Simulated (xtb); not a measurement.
# GFN1-xTB run of C3H9NSi (SMILES [H]/N=C(/[SiH3])CC)

What is the energy change on altering one bond length of C3H9NSi at GFN1-xTB? 

The calculation is run with xtb 6.7.1.

11 further runs of the same task are left out: 11 set aside as unsound or not needed.

## 1. The molecule

C3H9NSi has 14 atoms, charge 0, and is taken as a singlet. SMILES: `[H]/N=C(/[SiH3])CC`. The shape is that of a PBE0-D4/def2-TZVP optimisation. This is one conformer, not always the lowest.

Bond lengths: C1–C2 1.524 Å, C2–C3 1.504 Å, C3–N4 1.271 Å, C3–Si5 1.902 Å, C1–H6 1.093 Å, C1–H7 1.092 Å, C1–H8 1.091 Å, C2–H9 1.096 Å, C2–H10 1.097 Å, N4–H11 1.026 Å, Si5–H12 1.490 Å, Si5–H13 1.488 Å, Si5–H14 1.480 Å. Some angles: C1–C2–C3 112.8°, C2–C3–N4 125.2°, C2–C3–Si5 119.8°, N4–C3–Si5 115.0°, C1–C2–H9 110.6°, C1–C2–H10 109.1°, C3–C2–H9 108.9°, C3–C2–H10 108.2°, C2–C1–H6 111.5°, C2–C1–H7 111.1°.

## 2. Energy and forces at GFN1-xTB

Contents of xtb.inp:

```
$chrg 0
$spin 0
$end
```

Contents of mol.coord:

```
$coord
     -1.491182884942      0.658191609207      2.777330485362  c
      0.708080378897     -0.902911142346      1.767460844362  c
      0.632113388687     -1.215660815972     -1.056734848891  c
      0.627011128151     -3.319303937905     -2.216459771574  n
      0.481880161780      1.686202621004     -3.172094272797  si
     -1.497796926378      2.562657597605      1.976086608521  h
     -3.300406676659     -0.222609737481      2.318693954916  h
     -1.371941166478      0.850376756082      4.827494357969  h
      0.737749079054     -2.776574594913      2.651096780237  h
      2.489147251357      0.032125344119      2.267293404326  h
      0.670663801630     -4.800849219612     -0.965461077071  h
      1.992905171030      3.772271289978     -2.034668118385  h
     -2.176775522956      2.575696707865     -3.377696475156  h
      1.473797404596      1.045018546918     -5.707728786820  h
$end
```

Started as:

```console
$ xtb mol.coord -I xtb.inp --grad --gfn 1 --parallel 1 > mol.out
```

The log of the run:

```text
* xtb version 6.7.1
[...]
          :  # basis functions                  44          :
[...]
          :  # electrons                        30          :
[...]
          :  Hamiltonian                  GFN1-xTB          :
[...]
          :  net charge                          0          :
          :  unpaired electrons                  0          :
[...]
   *** convergence criteria satisfied after 10 iterations ***
[...]
         ::                     SUMMARY                     ::
         :::::::::::::::::::::::::::::::::::::::::::::::::::::
         :: total energy             -16.224116899169 Eh    ::
         :: gradient norm              0.042610960865 Eh/a0 ::
         :: HOMO-LUMO gap              3.392314420082 eV    ::
         ::.................................................::
         :: SCC energy               -16.416563811079 Eh    ::
         :: -> electrostatic           0.017549336917 Eh    ::
         :: repulsion energy           0.197633403208 Eh    ::
         :: dispersion energy         -0.005186491297 Eh    ::
         :: halogen bond corr.         0.000000000000 Eh    ::
         :: add. restraining           0.000000000000 Eh    ::
         :: total charge               0.000000000000 e     ::
         :::::::::::::::::::::::::::::::::::::::::::::::::::::
[...]
        15        2.0000           -0.4117138             -11.2033 (HOMO)
        16                         -0.2870485              -7.8110 (LUMO)
[...]
     #   Z sym  total        # sym  WBO       # sym  WBO       # sym  WBO
 ---------------------------------------------------------------------------
     1   6 c    3.997 --     2 c    1.004     7 h    0.987     8 h    0.985
                             6 h    0.971
     2   6 c    3.997 --     1 c    1.004     3 c    0.985     9 h    0.973
                            10 h    0.957
     3   6 c    3.901 --     4 n    1.845     5 si   0.993     2 c    0.985
     4   7 n    3.066 --     3 c    1.845    11 h    0.949     5 si   0.174
     5  14 si   4.061 --     3 c    0.993    14 h    0.932    12 h    0.932
                            13 h    0.930     4 n    0.174
     6   1 h    1.003 --     1 c    0.971
     7   1 h    1.003 --     1 c    0.987
     8   1 h    1.004 --     1 c    0.985
     9   1 h    1.003 --     2 c    0.973
    10   1 h    1.007 --     2 c    0.957
[...]
          | TOTAL ENERGY              -16.224116899169 Eh   |
          | GRADIENT NORM               0.042610960865 Eh/α |
          | HOMO-LUMO GAP               3.392314420082 eV   |
           -------------------------------------------------
[...]
```

Standard error:

```text
normal termination of xtb
```

It took 0.042 s on 1 thread of Intel Xeon 6975P-C (Granite Rapids), shared host.

## 3. The distorted shape, same level

Contents of coord:

```
$coord
     -2.150891944227      1.126473301794      3.080259252318  c
      0.708080378897     -0.902911142346      1.767460844362  c
      0.632113388687     -1.215660815972     -1.056734848891  c
      0.627011128151     -3.319303937905     -2.216459771574  n
      0.481880161780      1.686202621004     -3.172094272797  si
     -2.157505985664      3.030939290192      2.279015375477  h
     -3.960115735944      0.245671955106      2.621622721872  h
     -2.031650225764      1.318658448668      5.130423124925  h
      0.737749079054     -2.776574594913      2.651096780237  h
      2.489147251357      0.032125344119      2.267293404326  h
      0.670663801630     -4.800849219612     -0.965461077071  h
      1.992905171030      3.772271289978     -2.034668118385  h
     -2.176775522956      2.575696707865     -3.377696475156  h
      1.473797404596      1.045018546918     -5.707728786820  h
$end
```

Started as:

```console
$ xtb coord --json --uhf 0 --grad --gfn1 > xtb.out 2> xtb.err
```

The log of the run, cut to the lines that bear on the results:

```text
* xtb version 6.7.1
[...]
[WARNING] Please study the warnings concerning your input carefully
-1- prog_main_parseArguments: The use of '--gfn1' is discouraged, please use '--gfn 1' next time
########################################################################
[...]
          :  # basis functions                  44          :
[...]
          :  # electrons                        30          :
[...]
          :  Hamiltonian                  GFN1-xTB          :
[...]
          :  net charge                          0          :
          :  unpaired electrons                  0          :
[...]
   *** convergence criteria satisfied after 10 iterations ***
[...]
         ::                     SUMMARY                     ::
         :::::::::::::::::::::::::::::::::::::::::::::::::::::
         :: total energy             -16.166150135492 Eh    ::
         :: gradient norm              0.096802171944 Eh/a0 ::
         :: HOMO-LUMO gap              3.189750519788 eV    ::
         ::.................................................::
         :: SCC energy               -16.346178503457 Eh    ::
         :: -> electrostatic           0.017242176921 Eh    ::
         :: repulsion energy           0.185157090188 Eh    ::
         :: dispersion energy         -0.005128722223 Eh    ::
         :: halogen bond corr.         0.000000000000 Eh    ::
         :: add. restraining           0.000000000000 Eh    ::
         :: total charge               0.000000000000 e     ::
         :::::::::::::::::::::::::::::::::::::::::::::::::::::
[...]
        15        2.0000           -0.4137318             -11.2582 (HOMO)
        16                         -0.2965106              -8.0685 (LUMO)
[...]
          | TOTAL ENERGY              -16.166150135492 Eh   |
          | GRADIENT NORM               0.096802171944 Eh/α |
          | HOMO-LUMO GAP               3.189750519788 eV   |
           -------------------------------------------------
[...]
```

Standard error:

```text
normal termination of xtb
```

Wall time 0.034 s (1 thread of Intel Xeon 6975P-C (Granite Rapids), shared host).

## 4. Results

Level: GFN1-xTB.

| quantity | value |
| --- | --- |
| first shape: total energy | -16.22412 Eh |
| first shape: dipole moment | 3.00 D |
| first shape: HOMO energy | -11.20 eV |
| first shape: LUMO energy | -7.81 eV |
| first shape: HOMO–LUMO gap | 3.39 eV |
| first shape: dispersion energy | -13.62 kJ/mol |
| first shape: largest force on an atom | 1.633 eV/Å |
| distorted shape: total energy | -16.16615 Eh |
| distorted shape: dipole moment | 2.93 D |
| distorted shape: HOMO energy | -11.26 eV |
| distorted shape: LUMO energy | -8.07 eV |
| distorted shape: HOMO–LUMO gap | 3.19 eV |
| distorted shape: dispersion energy | -13.47 kJ/mol |
| distorted shape: largest force on an atom | 3.093 eV/Å |
| energy change with the C1–C2 bond stretched from 1.524 to 1.981 Å | 1.577 eV |

In words: With the C1–C2 bond stretched from 1.524 to 1.981 Å the energy rises by 1.58 eV (152 kJ/mol). The first shape isn't relaxed at this level, so the change isn't measured from a minimum. The largest force (first shape) is 1.63 eV/Å: the shape isn't a stationary point for this species at this level. Mulliken charges (distorted shape) run from -0.37 on N4 to +0.24 on Si5.
